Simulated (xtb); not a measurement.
**C2H10OSi2 (SMILES C[SiH2]O[SiH2]C) at GFN2-xTB**

What is the vertical ionisation energy of C2H10OSi2 at GFN2-xTB? 

The results are computed with xtb 6.7.1 later snapshot.

15 further runs of the same task are left out: 15 set aside as unsound or not needed.

### Step 1. Starting point

The species is C2H10OSi2 (15 atoms), meant as a singlet with charge 0. SMILES: `C[SiH2]O[SiH2]C`. The coordinates come from a GFN2-xTB relaxation. This is one conformer, not always the lowest.

Bond lengths: C1–Si2 1.896 Å, Si2–O3 1.620 Å, O3–Si4 1.620 Å, Si4–C5 1.896 Å, C1–H6 1.087 Å, C1–H7 1.087 Å, C1–H8 1.086 Å, Si2–H9 1.466 Å, Si2–H10 1.464 Å, Si4–H11 1.464 Å, Si4–H12 1.466 Å, C5–H13 1.087 Å, C5–H14 1.087 Å, C5–H15 1.086 Å. Some angles: C1–Si2–O3 109.4°, Si2–O3–Si4 170.0°, O3–Si4–C5 109.2°, C1–Si2–H9 111.1°, C1–Si2–H10 111.8°, O3–Si2–H9 106.9°, O3–Si2–H10 105.1°, Si2–C1–H6 111.5°, Si2–C1–H7 111.3°, Si2–C1–H8 111.1°.

### Step 2. Energy and forces at GFN2-xTB

The input, in.coord:

```
$coord angs
    -2.6820800     0.1796900    -0.1441800  C
    -1.2082500    -0.6496300    -1.0018400  Si
     0.1559300     0.1209000    -0.5904800  O
     1.4201400     0.8749500     0.0856500  Si
     2.4840100    -0.3958600     1.0060800  C
    -2.5931500     0.1297300     0.9381500  H
    -2.7578100     1.2294000    -0.4164900  H
    -3.6164800    -0.3002500    -0.4197900  H
    -1.0591400    -2.0415100    -0.5669900  H
    -1.2904000    -0.5304500    -2.4586700  H
     2.1436900     1.4841300    -1.0317500  H
     0.8839600     1.8801800     1.0083400  H
     1.9266300    -0.8812400     1.8031100  H
     2.8382900    -1.1747200     0.3358000  H
     3.3546500     0.0746700     1.4530700  H
$end
```

Command:

```bash
$ xtb in.coord --gfn 2 --json --grad > xtb.out 2> xtb.err
```

Log:

```text
* xtb version 6.7.1
[...]
          :  # basis functions                  42          :
[...]
          :  # electrons                        32          :
[...]
          :  Hamiltonian                  GFN2-xTB          :
[...]
          :  net charge                          0          :
          :  unpaired electrons                  0          :
[...]
   *** convergence criteria satisfied after 12 iterations ***
[...]
         ::                     SUMMARY                     ::
         :::::::::::::::::::::::::::::::::::::::::::::::::::::
         :: total energy             -17.006150050356 Eh    ::
         :: gradient norm              0.000687252865 Eh/a0 ::
         :: HOMO-LUMO gap              5.703987208045 eV    ::
         ::.................................................::
         :: SCC energy               -17.199592792470 Eh    ::
         :: -> isotropic ES            0.050947414451 Eh    ::
         :: -> anisotropic ES          0.005621466045 Eh    ::
         :: -> anisotropic XC          0.004926900106 Eh    ::
         :: -> dispersion             -0.008999822498 Eh    ::
         :: repulsion energy           0.193442742114 Eh    ::
         :: add. restraining           0.000000000000 Eh    ::
         :: total charge               0.000000000000 e     ::
         :::::::::::::::::::::::::::::::::::::::::::::::::::::
[...]
        16        2.0000           -0.3920863             -10.6692 (HOMO)
        17                         -0.1824686              -4.9652 (LUMO)
[...]
     #   Z          covCN         q      C6AA      α(0)
     1   6          3.650    -0.203    24.877     7.164
     2  14          3.521     0.521    99.305    19.240
     3   8          1.540    -0.441    21.752     6.292
     4  14          3.522     0.521    99.299    19.240
     5   6          3.650    -0.202    24.868     7.163
     6   1          0.925     0.031     2.572     2.508
     7   1          0.925     0.030     2.579     2.512
     8   1          0.925     0.018     2.758     2.597
     9   1          0.918    -0.090     5.211     3.570
    10   1          0.918    -0.087     5.144     3.547
    11   1          0.918    -0.088     5.148     3.549
    12   1          0.918    -0.091     5.248     3.583
    13   1          0.925     0.031     2.568     2.506
    14   1          0.925     0.031     2.575     2.509
[...]
     #   Z sym  total        # sym  WBO       # sym  WBO       # sym  WBO
 ---------------------------------------------------------------------------
     1   6      3.978 --     8      0.997     7      0.987     6      0.987
                             2      0.903
     2  14      3.841 --     3      1.092     1      0.903    10      0.884
                             9      0.884
     3   8      2.359 --     4      1.093     2      1.092
     4  14      3.842 --     3      1.093     5      0.903    11      0.884
                            12      0.884
     5   6      3.978 --    15      0.997    14      0.987    13      0.987
                             4      0.903
     6   1      0.999 --     1      0.987
     7   1      0.999 --     1      0.987
     8   1      1.000 --     1      0.997
     9   1      0.992 --     2      0.884
[...]
molecular dipole:
                 x           y           z       tot (Debye)
 q only:       -0.000       0.019      -0.046
   full:       -0.055      -0.044       0.202       0.545
molecular quadrupole (traceless):
[...]
          | TOTAL ENERGY              -17.006150050356 Eh   |
          | GRADIENT NORM               0.000687252865 Eh/α |
          | HOMO-LUMO GAP               5.703987208045 eV   |
           -------------------------------------------------
[...]
```

Standard error:

```text
normal termination of xtb
```

Wall time 0.026 s (1 thread of Arm Neoverse V2, shared host).

### Step 3. The doublet cation

The input, coord:

```
$coord angs
    -2.6820800     0.1796900    -0.1441800  C
    -1.2082500    -0.6496300    -1.0018400  Si
     0.1559300     0.1209000    -0.5904800  O
     1.4201400     0.8749500     0.0856500  Si
     2.4840100    -0.3958600     1.0060800  C
    -2.5931500     0.1297300     0.9381500  H
    -2.7578100     1.2294000    -0.4164900  H
    -3.6164800    -0.3002500    -0.4197900  H
    -1.0591400    -2.0415100    -0.5669900  H
    -1.2904000    -0.5304500    -2.4586700  H
     2.1436900     1.4841300    -1.0317500  H
     0.8839600     1.8801800     1.0083400  H
     1.9266300    -0.8812400     1.8031100  H
     2.8382900    -1.1747200     0.3358000  H
     3.3546500     0.0746700     1.4530700  H
$end
```

Command:

```bash
$ xtb coord -c 1 --uhf 1 --grad --gfn 2 > out.txt
```

Log, shortened:

```text
* xtb version 6.7.1
[...]
          :  # basis functions                  42          :
[...]
          :  # electrons                        31          :
[...]
          :  Hamiltonian                  GFN2-xTB          :
[...]
          :  net charge                          1          :
          :  unpaired electrons                  1          :
[...]
   *** convergence criteria satisfied after 19 iterations ***
[...]
         ::                     SUMMARY                     ::
         :::::::::::::::::::::::::::::::::::::::::::::::::::::
         :: total energy             -16.522455918388 Eh    ::
         :: gradient norm              0.031290938999 Eh/a0 ::
         :: HOMO-LUMO gap              5.740056711078 eV    ::
         ::.................................................::
         :: SCC energy               -16.715898660502 Eh    ::
         :: -> isotropic ES            0.120005422113 Eh    ::
         :: -> anisotropic ES         -0.007189133049 Eh    ::
         :: -> anisotropic XC          0.006682335513 Eh    ::
         :: -> dispersion             -0.007365691544 Eh    ::
         :: repulsion energy           0.193442742114 Eh    ::
         :: add. restraining           0.000000000000 Eh    ::
         :: total charge               1.000000000000 e     ::
         :::::::::::::::::::::::::::::::::::::::::::::::::::::
[...]
        16        1.3312           -0.5751781             -15.6514 (HOMO)
        17                         -0.3642349              -9.9113 (LUMO)
[...]
molecular dipole:
                 x           y           z       tot (Debye)
 q only:        0.054       0.069      -0.270
   full:        0.018       0.023      -0.099       0.263
molecular quadrupole (traceless):
[...]
          | TOTAL ENERGY              -16.522455918388 Eh   |
          | GRADIENT NORM               0.031290938999 Eh/α |
          | HOMO-LUMO GAP               5.740056711078 eV   |
           -------------------------------------------------
[...]
```

Standard error:

```text
normal termination of xtb
```

Run time: 0.026 s. Hardware: 1 thread of Arm Neoverse V2, shared host.

### Step 4. Results

Level: GFN2-xTB.

| quantity | value |
| --- | --- |
| singlet C2H10OSi2: total energy | -17.00615 Eh |
| singlet C2H10OSi2: dipole moment | 0.55 D |
| singlet C2H10OSi2: HOMO energy | -10.67 eV |
| singlet C2H10OSi2: LUMO energy | -4.97 eV |
| singlet C2H10OSi2: HOMO–LUMO gap | 5.70 eV |
| singlet C2H10OSi2: dispersion energy | -23.63 kJ/mol |
| singlet C2H10OSi2: largest force on an atom | 0.024 eV/Å |
| singlet C2H10OSi2: mean polarisability (D4 model) | 88.6 bohr³ |
| doublet cation: total energy | -16.52246 Eh |
| doublet cation: HOMO energy (partly filled) | -15.65 eV |
| doublet cation: LUMO energy | -9.91 eV |
| doublet cation: dispersion energy | -19.34 kJ/mol |
| doublet cation: largest force on an atom | 0.834 eV/Å |
| doublet cation: mean polarisability (D4 model) | 81.8 bohr³ |
| vertical ionisation energy (to the doublet cation) | 13.162 eV |

In words: Removing an electron at fixed nuclei costs 13.16 eV (1270 kJ/mol). xTB total energies overstate such differences by several eV unless an empirical shift is taken off; none is applied here.
